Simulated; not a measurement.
# CH2NO (SMILES [NH]C=O): UCCSDTQ/STO-3G

Aim: the electronic atomisation energy of CH2NO at UCCSDTQ/STO-3G, from 5 runs. 

The results are computed with an electronic-structure code.

76 further runs of the same task are left out: 6 that didn't finish, 70 set aside as unsound or not needed.

### Step 1. The molecule

The species is CH2NO (5 atoms), meant as a doublet with charge 0. As SMILES, `[NH]C=O`. The coordinates come from a GFN2-xTB relaxation.

Bond lengths: N1–C2 1.289 Å, C2–O3 1.238 Å, N1–H4 1.014 Å, C2–H5 1.091 Å. Angles: N1–C2–O3 116.9°, N1–C2–H5 118.8°, O3–C2–H5 124.3°, C2–N1–H4 117.7°.

### Step 2. A single-point energy at UCCSDTQ/STO-3G

Input file job.yaml:

```yaml
basis:
  gaussian: {orbitals: STO-3G}
crystal:
  periodic: [false, false, false]
  atoms:
    - {symbol: N, position_ang: [-0.692170, 0.521270, -0.310490]}
    - {symbol: C, position_ang: [0.378250, 0.047220, 0.229380]}
    - {symbol: O, position_ang: [0.568680, -1.171090, 0.121450]}
    - {symbol: H, position_ang: [-1.307920, -0.128300, -0.787250]}
    - {symbol: H, position_ang: [1.053160, 0.730900, 0.746910]}
magnetization: {spin_polarized: true, initial_magnetization: 1}
correlation: {method: ccsdtq, frozen_orbitals: {C: 1, H: 0, "N": 1, O: 1}}
accuracy: high
scf: {omitted_lower_state_checks: [cluster_reference, increment]}
```

Run with:

```
dft run job.yaml --threads 1 --pin off --max-ram 2610MiB --events-out events.jsonl --progress --plain --runs-dir runs
```

What it wrote:

```text
Warning: RAYON_NUM_THREADS=1 ignored (pool sized by the plan → 1); use --threads N
[... 14 lines left out ...]
3 core orbitals not correlated: weight in the atoms' cores, before any rotation towards them, 1.000 or more for the frozen orbitals, at most 0.000 for the correlated occupied ones
[... 70 lines left out ...]
Total energy: -4523.18104416 eV, -166.2238374505 hartree
Checks for a lower state left out: cluster_reference, increment
```

Wall time 1.7 min (1 thread of Arm Neoverse V2, shared host); peak memory 0.55 GiB.

### Step 3. The C atom at the same level

Input file in.yaml:

```yaml
crystal:
  periodic: [false, false, false]
  atoms:
    - {symbol: C, position_ang: [0.000000, 0.000000, 0.000000]}
basis:
  gaussian:
    orbitals: STO-3G
magnetization:
  spin_polarized: true
  initial_magnetization: 2
accuracy: high
correlation:
  method: ccsdtq
  frozen_orbitals: {C: 1}
scf:
  omitted_lower_state_checks: [cluster_reference, increment]
```

Run the same way, it converges to -37.21862 Eh (log not shown).

### Step 4. The H atom: the energy at UHF/STO-3G

Input file job.yaml:

```yaml
crystal:
  periodic: [false, false, false]
  atoms:
    - {symbol: H, position_ang: [0.000000, 0.000000, 0.000000]}
basis:
  gaussian: {orbitals: STO-3G}
accuracy: high
magnetization: {spin_polarized: true, initial_magnetization: 1}
hamiltonian: {xc: hf}
```

Run the same way, it converges to -0.46658 Eh (log not shown).

### Step 5. The N atom at the same level

Input file job.yaml:

```yaml
crystal:
  periodic: [false, false, false]
  atoms:
    - {symbol: "N", position_ang: [0.000000, 0.000000, 0.000000]}
basis:
  gaussian:
    orbitals: STO-3G
total_charge: 0
magnetization:
  spin_polarized: true
  initial_magnetization: 3
correlation:
  method: ccsdtq
  frozen_orbitals: {"N": 1}
accuracy: high
scf:
  omitted_lower_state_checks: [cluster_reference, increment]
```

Run the same way, it converges to -53.71901 Eh (log not shown).

### Step 6. The O atom, same level

Input file in.yaml:

```yaml
crystal:
  periodic: [false, false, false]
  atoms:
    - {symbol: O, position_ang: [0.000000, 0.000000, 0.000000]}
basis:
  gaussian:
    orbitals: STO-3G
magnetization:
  spin_polarized: true
  initial_magnetization: 2
correlation:
  method: ccsdtq
  frozen_orbitals: {O: 1}
accuracy: high
scf:
  omitted_lower_state_checks: [cluster_reference, increment]
```

Run the same way, it converges to -73.80415 Eh (log not shown).

### Step 7. Outcome

Level: UCCSDTQ/STO-3G, 3 core orbitals frozen.

| quantity | value |
| --- | --- |
| molecule: total energy | -166.22384 Eh |
| molecule: correlation energy (3 core orbitals frozen) | -149.9 mEh |
| molecule: ⟨S²⟩ of the reference determinant | 1.027 |
| molecule: T1 diagnostic | 0.035 |
| C atom: total energy | -37.21862 Eh |
| C atom: correlation energy (1 core orbital frozen) | -20.2 mEh |
| C atom: ⟨S²⟩ of the reference determinant | 2.000 |
| C atom: T1 diagnostic | 0.000 |
| H atom: total energy | -0.46658 Eh |
| H atom: ⟨S²⟩ | 0.750 |
| N atom: total energy | -53.71901 Eh |
| N atom: correlation energy (1 core orbital frozen) | 0.0 mEh |
| N atom: ⟨S²⟩ of the reference determinant | 3.750 |
| N atom: T1 diagnostic | 0.000 |
| O atom: total energy | -73.80415 Eh |
| O atom: correlation energy (1 core orbital frozen) | 0.0 mEh |
| O atom: ⟨S²⟩ of the reference determinant | 2.000 |
| O atom: T1 diagnostic | 0.000 |
| electronic atomisation energy | 14.936 eV |

In words: Taking the molecule apart into free atoms costs 14.94 eV (1441 kJ/mol), before zero-point energy and without spin-orbit coupling. In a minimal basis such a difference can be off by several eV, whatever the method. ⟨S²⟩ (molecule) is 1.03 where a pure doublet has 0.75: the reference is spin-contaminated.
